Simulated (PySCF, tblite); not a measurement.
**C₄H₁₃GeN: geometry, infrared bands and NMR shifts**

Aim: predict the infrared bands and NMR shifts of C₄H₁₃GeN (`C[NH][GeH2][CH](C)C`).

The runs use tblite 0.8.0 and PySCF 2.14.0, with density-fitted response routines of our own; the level of theory stands in each step. All values are computed, except where a source is named. Atoms count from 0, in the outputs and in this text.

## 1. The starting structure

19 atoms, charge 0, multiplicity 1; geometry from: force field or distance geometry start.

Bonds of the start (Å): C0–N1 1.47, N1–Ge2 1.87, Ge2–C3 1.94, C3–C4 1.52, C3–C5 1.50, C0–H6 1.12, C0–H7 1.11, C0–H8 1.12, N1–H9 1.02, Ge2–H10 1.53, Ge2–H11 1.56, C3–H12 1.10, C4–H13 1.11, C4–H14 1.10, C4–H15 1.12, C5–H16 1.12, C5–H17 1.10, C5–H18 1.11.

## 2. Relaxing the molecule with GFN2-xTB

The job: settings as JSON, then the geometry in Å.

```
{"job": {"kind": "relax", "xc": "GFN2-xTB", "basis": "xTB"}, "charge": 0, "multiplicity": 1}
C      3.170300     0.252700    -0.099700
N      1.878900     0.859700    -0.450300
Ge     0.524200    -0.422300    -0.569300
C     -1.230800     0.345800    -0.251300
C     -2.240200    -0.470600    -1.043800
C     -1.681900     0.269400     1.181600
H      3.570700    -0.294500    -0.985700
H      3.026800    -0.510200     0.691600
H      3.893000     1.017300     0.278500
H      1.949700     1.281000    -1.379900
H      0.837800    -1.648000     0.293700
H      0.501600    -0.880600    -2.062800
H     -1.300400     1.380000    -0.627700
H     -3.069800     0.191200    -1.358800
H     -1.676000    -0.879400    -1.892500
H     -2.615000    -1.295200    -0.390800
H     -2.610800     0.883400     1.277700
H     -0.964800     0.680300     1.908600
H     -1.972800    -0.750800     1.519100
```

Launch:

```sh
$ OMP_NUM_THREADS=1 python probes_run.py task.json out
```

This one command runs all jobs of the session in turn.

Log:

```text
step      E/eV     max force
  0    -544.28305    1.847
  1    -544.41232    0.780
  2    -544.50277    0.716
  3    -544.54247    0.567
  4    -544.60516    0.377
  5    -544.63395    0.365
  6    -544.65757    0.385
  7    -544.67818    0.405
  8    -544.69927    0.309
  9    -544.71550    0.333
 10    -544.72988    0.348
 11    -544.74401    0.348
 12    -544.75853    0.342
 13    -544.77106    0.252
 14    -544.77978    0.217
 15    -544.78660    0.218
 16    -544.79364    0.211
 17    -544.80089    0.187
 18    -544.80765    0.162
 19    -544.81414    0.221
 20    -544.82152    0.308
 21    -544.83031    0.277
 22    -544.83950    0.325
 23    -544.84748    0.262
 24    -544.85517    0.244
 25    -544.86239    0.231
 26    -544.86891    0.180
 27    -544.87534    0.187
 28    -544.88107    0.182
 29    -544.88527    0.131
 30    -544.88845    0.120
 31    -544.89128    0.119
 32    -544.89392    0.107
 33    -544.89621    0.116
 34    -544.89815    0.100
 35    -544.89976    0.093
 36    -544.90121    0.087
 37    -544.90249    0.082
 38    -544.90355    0.067
 39    -544.90417    0.060
 40    -544.90474    0.054
 41    -544.90526    0.055
 42    -544.90577    0.051
 43    -544.90634    0.052
 44    -544.90709    0.082
 45    -544.90810    0.098
 46    -544.90918    0.081
 47    -544.90999    0.066
 48    -544.91054    0.063
 49    -544.91104    0.049
 50    -544.91157    0.061
 51    -544.91214    0.054
 52    -544.91267    0.050
 53    -544.91316    0.049
 54    -544.91370    0.061
 55    -544.91431    0.063
 56    -544.91486    0.048
 57    -544.91530    0.046
 58    -544.91570    0.057
 59    -544.91616    0.082
 60    -544.91664    0.077
 61    -544.91704    0.046
 62    -544.91734    0.049
 63    -544.91762    0.050
 64    -544.91795    0.057
 65    -544.91835    0.056
 66    -544.91873    0.037
 67    -544.91891    0.027
 68    -544.91901    0.032
 69    -544.91912    0.030
 70    -544.91924    0.031
 71    -544.91937    0.039
 72    -544.91950    0.033
 73    -544.91961    0.023
 74    -544.91973    0.028
 75    -544.91991    0.046
 76    -544.92013    0.061
 77    -544.92033    0.048
 78    -544.92048    0.027
 79    -544.92060    0.033
 80    -544.92073    0.040
 81    -544.92088    0.038
 82    -544.92101    0.022
 83    -544.92110    0.021
 84    -544.92120    0.030
 85    -544.92134    0.040
 86    -544.92148    0.031
 87    -544.92161    0.029
 88    -544.92175    0.029
 89    -544.92193    0.051
 90    -544.92214    0.054
 91    -544.92233    0.032
 92    -544.92250    0.036
 93    -544.92270    0.045
 94    -544.92296    0.068
 95    -544.92324    0.057
 96    -544.92339    0.026
 97    -544.92348    0.026
 98    -544.92357    0.035
 99    -544.92369    0.045
100    -544.92381    0.026
101    -544.92388    0.020
102    -544.92394    0.020
103    -544.92404    0.040
104    -544.92416    0.047
105    -544.92429    0.029
106    -544.92438    0.028
107    -544.92446    0.031
108    -544.92457    0.044
109    -544.92476    0.055
110    -544.92500    0.048
111    -544.92524    0.058
112    -544.92538    0.030
113    -544.92548    0.044
114    -544.92556    0.022
115    -544.92562    0.018
116    -544.92564    0.018
117    -544.92568    0.015
118    -544.92570    0.011
119    -544.92573    0.010
120    -544.92575    0.015
121    -544.92579    0.017
122    -544.92584    0.019
123    -544.92590    0.019
124    -544.92597    0.020
125    -544.92606    0.029
126    -544.92618    0.035
127    -544.92633    0.033
128    -544.92649    0.027
129    -544.92666    0.030
130    -544.92679    0.032
131    -544.92688    0.033
132    -544.92695    0.020
133    -544.92700    0.017
134    -544.92705    0.020
135    -544.92715    0.023
136    -544.92726    0.031
137    -544.92738    0.029
138    -544.92751    0.033
139    -544.92770    0.038
140    -544.92791    0.032
141    -544.92808    0.027
142    -544.92818    0.019
143    -544.92824    0.022
144    -544.92829    0.016
145    -544.92833    0.013
146    -544.92836    0.012
147    -544.92838    0.014
148    -544.92841    0.015
149    -544.92844    0.015
150    -544.92848    0.014
151    -544.92853    0.017
152    -544.92860    0.025
153    -544.92867    0.024
154    -544.92875    0.026
155    -544.92883    0.025
156    -544.92892    0.018
157    -544.92901    0.021
158    -544.92908    0.015
159    -544.92913    0.016
160    -544.92917    0.015
161    -544.92922    0.017
162    -544.92926    0.019
163    -544.92930    0.016
164    -544.92933    0.016
165    -544.92940    0.020
166    -544.92947    0.028
167    -544.92956    0.031
168    -544.92963    0.024
169    -544.92968    0.017
170    -544.92973    0.019
171    -544.92977    0.018
172    -544.92980    0.014
173    -544.92983    0.014
174    -544.92986    0.015
175    -544.92988    0.011
176    -544.92989    0.009
```

Hardware: 1 thread of Arm Neoverse V2, shared host.

The steps of the relaxation: (not every step is listed)

```tsv
step	energy from step 0 (eV)	largest force (eV/Å)
0	0.0000	1.8471
1	-0.1293	0.7798
2	-0.2197	0.7163
3	-0.2594	0.5669
4	-0.3221	0.3771
5	-0.3509	0.3646
6	-0.3745	0.3850
7	-0.3951	0.4049
8	-0.4162	0.3093
24	-0.5721	0.2438
40	-0.6217	0.0539
56	-0.6318	0.0481
72	-0.6364	0.0331
88	-0.6387	0.0287
104	-0.6411	0.0467
120	-0.6427	0.0153
136	-0.6442	0.0313
152	-0.6455	0.0247
168	-0.6466	0.0238
171	-0.6467	0.0178
172	-0.6467	0.0136
173	-0.6468	0.0139
174	-0.6468	0.0147
175	-0.6468	0.0110
176	-0.6468	0.0086
```

Distances of close pairs at the start and the end, largest changes first:

```tsv
bond	before (Å)	after (Å)	change (Å)
Ge2–C3	1.942	1.996	+0.054
N1–Ge2	1.869	1.823	-0.046
Ge2–H11	1.562	1.529	-0.034
C5–H16	1.118	1.090	-0.028
C4–H15	1.117	1.089	-0.028
C0–H8	1.118	1.092	-0.026
C5–H18	1.113	1.089	-0.025
Ge2–H10	1.531	1.509	-0.023
```

The next job starts from the end point, and lists it.

## 3. Infrared spectrum with GFN2-xTB

The job: settings as JSON, then the geometry in Å.

```
{"job": {"kind": "ir", "xc": "GFN2-xTB", "basis": "xTB"}, "charge": 0, "multiplicity": 1}
C      3.181564     0.184854    -0.047107
N      1.776575     0.549608    -0.069155
Ge     0.501670    -0.588648    -0.704249
C     -1.278892     0.275570    -0.446353
C     -2.393404    -0.596715    -1.010203
C     -1.512431     0.575210     1.028329
H      3.668153     0.261228    -1.026207
H      3.261364    -0.847566     0.290725
H      3.718772     0.823702     0.656913
H      1.666056     1.515171    -0.349348
H      0.691894    -1.837239     0.120729
H      0.714701    -1.017976    -2.155934
H     -1.276711     1.223836    -0.994708
H     -3.360356    -0.107839    -0.894863
H     -2.231008    -0.792411    -2.068980
H     -2.428393    -1.552140    -0.489041
H     -2.461532     1.090440     1.173908
H     -0.713566     1.200550     1.422441
H     -1.534260    -0.350385     1.601135
```

Log:

```text
mode    cm-1     km/mol
  1      36.2      0.35
  2      69.9      1.26
  3      88.5      0.37
  4     170.4      3.61
  5     207.6      0.52
  6     213.8      0.02
  7     226.3      0.08
  8     259.5      1.01
  9     277.4      6.58
 10     367.8     11.57
 11     452.3     72.78
 12     499.6    113.75
 13     547.5     37.65
 14     597.6      1.48
 15     619.8    204.63
 16     702.3    174.43
 17     844.6    215.64
 18     930.2      7.27
 19     939.9      3.90
 20     989.9      0.68
 21    1031.9     24.07
 22    1051.6     34.34
 23    1096.8     45.33
 24    1116.8     31.61
 25    1137.8      1.05
 26    1170.4      1.81
 27    1252.7      6.61
 28    1302.8      0.19
 29    1330.5     30.45
 30    1407.6      3.02
 31    1419.0      1.42
 32    1420.5      3.86
 33    1488.9      3.79
 34    1490.4      0.82
 35    1498.2      1.88
 36    1501.2      2.01
 37    1501.5      3.95
 38    1505.4      4.01
 39    1788.0    485.09
 40    1950.9    436.05
 41    2897.0     82.27
 42    2905.7     57.25
 43    2967.4     66.67
 44    2999.4      1.14
 45    3003.5    108.11
 46    3005.6     41.88
 47    3008.7     20.53
 48    3014.8     41.97
 49    3017.4     47.76
 50    3021.6     22.90
 51    3394.2     10.42
```

Which atoms move in the most intense modes:

```tsv
cm⁻¹	km/mol	atoms
500	113.8	H9 39 %, N1 37 %
620	204.6	H11 37 %, H9 26 %, N1 17 %, Ge2 11 %
702	174.4	H10 49 %, H11 21 %, N1 12 %, H9 11 %
845	215.6	H10 53 %, H11 45 %
1788	485.1	H11 96 %
1951	436.1	H10 96 %
2897	82.3	H6 90 %
3004	108.1	H13 46 %, H16 36 %
```

## 4. NMR shieldings: PBE0/pcSseg-1

Settings changed since step 3:

```diff
@@ -1,2 +1,2 @@
-{"job": {"kind": "ir", "xc": "GFN2-xTB", "basis": "xTB"}, "charge": 0, "multiplicity": 1}
+{"job": {"kind": "nmr", "xc": "PBE0", "basis": "pcSseg-1"}, "charge": 0, "multiplicity": 1}
 C      3.181564     0.184854    -0.047107
```

Method: GIAO PBE0/pcSseg-1 NMR shielding, non-relativistic, gas phase.

Log:

```text
coarse grid: 65392 points
cycle   1  E = -2291.1345213074  dE = -3.537e-01  |g| = 9.572e-01  |ddm| = 3.737e+00
cycle   2  E = -2291.0729345036  dE =  6.159e-02  |g| = 1.062e+00  |ddm| = 1.208e+00
cycle   3  E = -2291.2254515481  dE = -1.525e-01  |g| = 1.391e-01  |ddm| = 8.139e-01
cycle   4  E = -2291.2290516555  dE = -3.600e-03  |g| = 5.609e-02  |ddm| = 1.467e-01
cycle   5  E = -2291.2296188385  dE = -5.672e-04  |g| = 8.581e-03  |ddm| = 4.742e-02
cycle   6  E = -2291.2296352320  dE = -1.639e-05  |g| = 2.615e-03  |ddm| = 1.076e-02
cycle   7  E = -2291.2296367775  dE = -1.546e-06  |g| = 7.101e-04  |ddm| = 2.580e-03
final grid: 138704 points
cycle   8  E = -2291.2296401298  dE =  1.069e-08  |g| = 8.761e-04  |ddm| = 1.965e-03
cycle   9  E = -2291.2296399850  dE =  1.448e-07  |g| = 1.190e-03  |ddm| = 1.792e-03
cycle  10  E = -2291.2296403150  dE = -3.300e-07  |g| = 8.937e-05  |ddm| = 1.004e-03
cycle  11  E = -2291.2296403168  dE = -1.850e-09  |g| = 2.088e-05  |ddm| = 1.021e-04
cycle  12  E = -2291.2296403169  dE = -7.276e-11  |g| = 2.711e-06  |ddm| = 1.643e-05
converged SCF energy = -2291.2296403169

GIAO shielding tensors (ppm)
atom      isotropic    diamagn.    paramagn.     s11        s22        s33       span
  0 C      150.913     240.697     -89.784    126.375    139.083    187.281     60.906
  1 N      257.727     325.976     -68.249    214.542    252.636    306.002     91.460
  2 Ge    1373.681    2758.319   -1384.639   1285.209   1304.926   1530.908    245.699
  3 C      164.733     249.803     -85.070    157.900    164.999    171.301     13.401
  4 C      166.125     246.675     -80.550    151.959    158.474    187.943     35.984
  5 C      164.842     248.607     -83.765    153.157    156.130    185.238     32.081
  6 H       28.817      26.993       1.824     23.293     26.468     36.690     13.397
  7 H       29.235      28.643       0.593     24.721     27.199     35.786     11.065
  8 H       28.632      27.278       1.354     23.134     26.242     36.520     13.386
  9 H       32.627      36.010      -3.383     21.714     32.975     43.192     21.478
 10 H       27.594      31.668      -4.074     21.740     23.123     37.919     16.180
 11 H       26.829      30.985      -4.157     20.103     22.308     38.074     17.971
 12 H       30.450      33.675      -3.224     26.960     28.579     35.812      8.852
 13 H       30.449      28.954       1.495     26.075     27.481     37.791     11.716
 14 H       30.318      29.774       0.544     24.920     28.650     37.384     12.464
 15 H       30.817      30.246       0.571     26.574     29.250     36.629     10.056
 16 H       30.508      30.523      -0.015     26.106     27.583     37.835     11.729
 17 H       29.920      32.194      -2.274     23.843     30.042     35.875     12.032
 18 H       30.752      31.815      -1.063     26.807     29.012     36.437      9.630
```

Run time: 32 s. Hardware: 1 thread of Arm Neoverse V2, shared host; peak memory 1 GiB.

The references, computed at this level on geometries of the same kind, shield at (ppm): ¹H TMS 31.72, ¹³C TMS 186.9, ¹⁵N NH3 267.7, ⁷³Ge GeMe4 1331. Their shielding less the atom's gives the shift. The references are single molecules in the gas phase, so shifts against H2O, NH3, PH3, H3PO4 or CFCl3 are not on the usual liquid scales and can be off by tens of ppm. Atoms listed in one row are averaged.

```tsv
atoms	environment	σ (ppm)	δ (ppm)
C0	methyl carbon bonded to N	150.9	36.0
C3	sp3 CH bonded to Ge	164.7	22.2
C4, C5	methyl carbon	165.5	21.4
H10, H11	hydrogen on a germanium bonded to C, N	27.21	4.51
H6, H7, H8	hydrogen on a methyl carbon bonded to N	28.89	2.82
H12	hydrogen on an sp3 CH bonded to Ge	30.45	1.27
H13, H14, H15, H16, H17, H18	hydrogen on a methyl carbon	30.46	1.26
H9	hydrogen on a nitrogen bonded to C, Ge	32.63	-0.91
N1	nitrogen bonded to C, Ge, H	257.7	10.0
Ge2	germanium bonded to C, N, 2 H	1374	-43
```

Charges from the same density, by scheme (e):

```tsv
atoms	Mulliken	IAO	Hirshfeld	ESP fit
C0	-0.09	-0.30	-0.08	-0.15
N1	-0.75	-0.64	-0.25	-0.57
Ge2	0.64	0.73	0.37	0.30
C3	-0.61	-0.32	-0.09	0.16
C4, C5	-0.21	-0.41	-0.12	-0.42
```

Mayer bond orders: C0–N1 0.98, N1–Ge2 0.88, Ge2–C3 0.92, C3–C4 1.01, C3–C5 1.01.

## 5. Results

| quantity | value |
| --- | --- |
| strongest single infrared mode (GFN2-xTB) | 1788 cm⁻¹, 485 km/mol |
| zero-point energy (GFN2-xTB) | 99.7 kcal/mol |
| ¹³C shifts against TMS (PBE0/pcSseg-1, means over atoms taken as alike) | 36.0, 22.2, 21.4 ppm |
| ¹H shifts against TMS (PBE0/pcSseg-1, means over atoms taken as alike) | 4.51, 2.82, 1.27, 1.26, -0.91 ppm |
| ¹⁵N shifts against NH3 (PBE0/pcSseg-1) | 10.0 ppm |
| ⁷³Ge shifts against GeMe4 (PBE0/pcSseg-1) | -43 ppm |

In words: Relaxing lowered the energy by 0.647 eV in 176 steps; the close pair that moved most is Ge2–C3, from 1.942 to 1.996 Å. All 51 modes are real, so the xTB geometry is a minimum. The strongest single mode, at 1788 cm⁻¹, moves mainly H11. Unscaled tight-binding wavenumbers are off by several per cent, some by more. Its intensities can rank the bands wrongly. C0 (methyl carbon bonded to N) lies farthest downfield among carbon, at 36.0 ppm; deshielded by the electronegative neighbour. At PBE0/pcSseg-1: The widest tensor belongs to Ge2: span 246 ppm, with a paramagnetic part of -1385 ppm. Spin-orbit coupling is left out, which matters for shieldings and couplings at and beside the heavy atoms.
